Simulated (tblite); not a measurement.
# C2H3ClSi (SMILES Cl[SiH]1C=C1): GFN2-xTB

Aim: the energy change on altering one bond length of C2H3ClSi at GFN2-xTB, from 2 runs. The job is set up through a Python script.

The calculation is run with tblite 0.8.0.

20 further runs of the same task are left out: 20 set aside as unsound or not needed.

**1. The structure to begin with**

C2H3ClSi: 7 atoms, total charge 0, spin state singlet. As SMILES, `Cl[SiH]1C=C1`. The shape was relaxed beforehand at GFN2-xTB.

Bond lengths: Cl1–Si2 2.016 Å, Si2–C3 1.860 Å, Si2–C4 1.860 Å, C3–C4 1.342 Å, Si2–H5 1.445 Å, C3–H6 1.075 Å, C4–H7 1.075 Å. Some angles: Cl1–Si2–C3 121.3°, Cl1–Si2–C4 121.4°, C3–Si2–C4 42.3°, Si2–C3–C4 68.9°, Si2–C4–C3 68.9°, Cl1–Si2–H5 110.3°, C3–Si2–H5 123.0°, C4–Si2–H5 123.0°, Si2–C3–H6 155.3°, C4–C3–H6 135.8°.

**2. Vibrational wavenumbers at GFN2-xTB**

Input file input.xyz:

```xyz
7

Cl    -1.840400    -1.748282    -0.554667
Si    -0.749321    -0.052910    -0.543534
C      0.292701     0.417304     0.923375
C      1.050328    -0.062839    -0.074459
H     -1.321586     0.918466    -1.446779
H      0.469924     0.779943     1.920131
H      2.098354    -0.251702    -0.224077
```

Input file xtb_job.py:

```python
# GFN2-xTB harmonic vibrations
import json
import numpy as np
from tblite.interface import Calculator
from tblite.interface import symbols_to_numbers
from ase.data import atomic_masses

symbols = list(map(str, np.loadtxt("input.xyz", skiprows=2, usecols=0, dtype=str, ndmin=1)))
numbers = np.array(symbols_to_numbers(symbols))
positions = np.loadtxt("input.xyz", skiprows=2, usecols=(1, 2, 3), ndmin=2) / 0.5291772

xtb = Calculator("GFN2-xTB", numbers, positions, charge=0, uhf=0)
xtb.set("verbosity", 0)
xtb.set("accuracy", 0.01)
sp = xtb.singlepoint()
h = 0.005  # bohr
n = positions.size
H, D = np.zeros((n, n)), np.zeros((n, 3))
for a in range(n):
    g, d = [], []
    for sign in (1, -1):
        x = positions.ravel().copy()
        x[a] += sign * h
        xtb.update(x.reshape(-1, 3))
        y = xtb.singlepoint()
        g.append(y.get('gradient').ravel())
        d.append(y.get('dipole'))
    H[a], D[a] = (g[0] - g[1]) / (2 * h), (d[0] - d[1]) / (2 * h)
mass = np.repeat(atomic_masses[numbers], 3)
H = (H + H.T) / 2 / np.sqrt(np.outer(mass, mass))
# project out translations and rotations
com = positions - atomic_masses[numbers] @ positions / atomic_masses[numbers].sum()
T = [np.tile(v, len(numbers)) for v in np.eye(3)] + [np.cross(com, v).ravel() for v in np.eye(3)]
U, sv, _ = np.linalg.svd((np.array(T) * np.sqrt(mass)).T)
Q = U[:, (sv > 1e-3 * sv.max()).sum():]
w, V = np.linalg.eigh(Q.T @ H @ Q)
freq = np.sign(w) * np.sqrt(np.abs(w)) * 5140.487
inten = (((Q @ V).T / np.sqrt(mass)) @ D) ** 2
inten = inten.sum(axis=1) * 974.88
print(f"E = {sp.get('energy'):.8f} Eh, max gradient {np.abs(sp.get('gradient')).max():.2e} Eh/bohr")
print("mode   frequency/cm^-1   IR/(km/mol)")
for i, (v, s) in enumerate(zip(freq, inten), 1):
    print(f"{i:4d} {v:14.2f} {s:14.3f}")
zpe = freq[freq > 0].sum() / 2 / 219474.63
print(f"imaginary modes: {(freq < -10).sum()}, zero-point energy {zpe:.6f} Eh = {zpe * 627.5095:.4f} kcal/mol")
out = {k: np.asarray(sp.get(k)).tolist() for k in ("energy", "gradient", "charges", "dipole", "orbital-energies", "orbital-occupations")}
out.update(symbols=symbols, positions=(positions * 0.529177210903).tolist(), frequencies=freq.tolist(), intensities=inten.tolist(), zpe=zpe)
json.dump(out, open("results.json", "w"))
```

Started as:

```
$ python xtb_job.py
```

The log of the run:

```text
E = -12.01582579 Eh, max gradient 2.68e-05 Eh/bohr
mode   frequency/cm^-1   IR/(km/mol)
   1         167.48         14.877
   2         184.08          2.347
   3         451.62         34.139
   4         476.57         47.700
   5         630.42        290.083
   6         646.93         51.329
   7         662.46          5.776
   8         842.70          0.135
   9         845.94        161.709
  10         982.45          0.819
  11        1085.93         10.626
  12        1547.09         21.982
  13        2392.67        205.560
  14        3062.04         44.580
  15        3077.10         71.868
imaginary modes: 0, zero-point energy 0.038855 Eh = 24.3821 kcal/mol
```

Run time: 0.49 s. Hardware: 1 thread of Intel Xeon at 2.70GHz, shared host.

**3. The distorted shape: energy and forces at GFN2-xTB**

Input file script.py:

```python
# GFN2-xTB energy and gradient
import json
import numpy as np
from tblite.interface import Calculator

symbols = ["Cl", "Si", "C", "C", "H", "H", "H"]
numbers = np.array([17, 14, 6, 6, 1, 1, 1])
positions = np.array([  # bohr
    [-4.102418, -4.262793, -1.052489],
    [-1.416047, -0.102385, -1.025441],
    [0.553350, 0.784217, 1.746485],
    [1.985082, -0.118637, -0.141163],
    [-2.492379, 1.735317, -2.736210],
    [0.886168, 1.474213, 3.629200],
    [3.966346, -0.470013, -0.426643],
])

tb = Calculator("GFN2-xTB", numbers, positions, charge=0, uhf=0)
tb.set("accuracy", 0.1)
tb.add("spin-polarization", 1.0)
res = tb.singlepoint()

print(f"E(total): {res.get('energy') * 27.211386:.8f} eV")
eps = np.atleast_2d(res.get("orbital-energies")) * 27.211386
occ = np.atleast_2d(res.get("orbital-occupations"))
filled = occ.sum(axis=0) if eps.shape[0] == 1 else occ[0]
homo = np.nonzero(filled > 0.5)[0].max()
print(f"HOMO {eps[0, homo]:.4f} eV")
if homo + 1 < eps.shape[1]:
    print(f"LUMO {eps[0, homo + 1]:.4f} eV, gap {eps[0, homo + 1] - eps[0, homo]:.4f} eV")
mu = res.get("dipole") * 2.541746
print(f"dipole: {np.linalg.norm(mu):.4f} D, components " + " ".join(f"{c:.4f}" for c in mu))
q = res.get("charges")
g = res.get("gradient")
print("atom     charge      dE/dx        dE/dy        dE/dz   (Eh/bohr)")
for i, s in enumerate(symbols):
    print(f"{s:<2}{i + 1:<3} {q[i]:9.4f} {g[i, 0]:12.7f} {g[i, 1]:12.7f} {g[i, 2]:12.7f}")
print(f"gradient norm {np.linalg.norm(g):.6f} Eh/bohr")
out = {k: np.asarray(res.get(k)).tolist() for k in ("energy", "gradient", "charges", "dipole", "orbital-energies", "orbital-occupations")}
out.update(symbols=symbols, positions=(positions * 0.529177210903).tolist())
json.dump(out, open("results.json", "w"))
```

Started as:

```
$ python script.py
```

The log of the run:

```text
------------------------------------------------------------
  cycle        total energy    energy error   density error
------------------------------------------------------------
      1     -11.70654146055  -1.1832193E+01   2.0076990E-01
      2     -11.80442949521  -9.7888035E-02   1.3887526E-01
      3     -11.94180862821  -1.3737913E-01   7.3198454E-02
      4     -11.96375326656  -2.1944638E-02   3.9838818E-02
      5     -11.97173199695  -7.9787304E-03   1.9343694E-02
      6     -11.97231143857  -5.7944163E-04   1.0302504E-02
      7     -11.97292823664  -6.1679806E-04   6.8072618E-03
      8     -11.97306716207  -1.3892543E-04   8.1460343E-03
      9     -11.97323564836  -1.6848629E-04   1.8117468E-03
     10     -11.97322859159   7.0567672E-06   2.5900018E-03
     11     -11.97326299208  -3.4400487E-05   9.5499075E-04
     12     -11.97326634511  -3.3530354E-06   1.6351848E-04
     13     -11.97326636608  -2.0966587E-08   8.6071299E-05
     14     -11.97326641352  -4.7439942E-08   2.7937482E-05
     15     -11.97326641251   1.0150849E-09   2.6905562E-05
     16     -11.97326641857  -6.0626988E-09   3.9167774E-06
     17     -11.97326641865  -8.1486817E-11   6.9140808E-07
------------------------------------------------------------

 total:                                   0.013 sec
E(total): -325.80917420 eV
HOMO -10.4086 eV
LUMO -7.2311 eV, gap 3.1775 eV
dipole: 3.9699 D, components 1.9656 3.4448 -0.1715
atom     charge      dE/dx        dE/dy        dE/dz   (Eh/bohr)
Cl1     -0.4507   -0.0267275   -0.0419494    0.0000185
Si2      0.4933    0.0192263    0.0318331   -0.0007894
C 3     -0.1002    0.0049182   -0.0002894   -0.0038801
C 4     -0.1005   -0.0015874    0.0039187    0.0044703
H 5      0.0187    0.0039742    0.0055432    0.0002990
H 6      0.0697    0.0000658    0.0005262    0.0000054
H 7      0.0697    0.0001304    0.0004177   -0.0001237
gradient norm 0.063103 Eh/bohr
```

Run time: 0.23 s. Hardware: 1 thread of Intel Xeon at 2.70GHz, shared host.

**4. Summary of results**

At GFN2-xTB:

```
                                                           quantity         value
                                          first shape: total energy  -12.01583 Eh
                                         first shape: dipole moment        1.19 D
                                           first shape: HOMO energy      -9.77 eV
                                           first shape: LUMO energy      -6.20 eV
                                         first shape: HOMO–LUMO gap       3.56 eV
                              first shape: largest force on an atom    0.002 eV/Å
                            first shape: lowest harmonic wavenumber      167 cm⁻¹
                           first shape: highest harmonic wavenumber     3077 cm⁻¹
                                     first shape: zero-point energy  102.0 kJ/mol
                                      distorted shape: total energy  -11.97327 Eh
                                     distorted shape: dipole moment        3.97 D
                                       distorted shape: HOMO energy     -10.41 eV
                                       distorted shape: LUMO energy      -7.23 eV
                                     distorted shape: HOMO–LUMO gap       3.18 eV
                          distorted shape: largest force on an atom    2.558 eV/Å
energy change with the Cl1–Si2 bond stretched from 2.016 to 2.621 Å      1.158 eV
```

**Reading.** With the Cl1–Si2 bond stretched from 2.016 to 2.621 Å the energy rises by 1.16 eV (112 kJ/mol). All 15 modes (first shape) are real, so the shape is a minimum at this level. Mulliken charges (first shape) run from -0.25 on Cl1 to +0.44 on Si2. Mulliken charges (distorted shape) run from -0.45 on Cl1 to +0.49 on Si2.
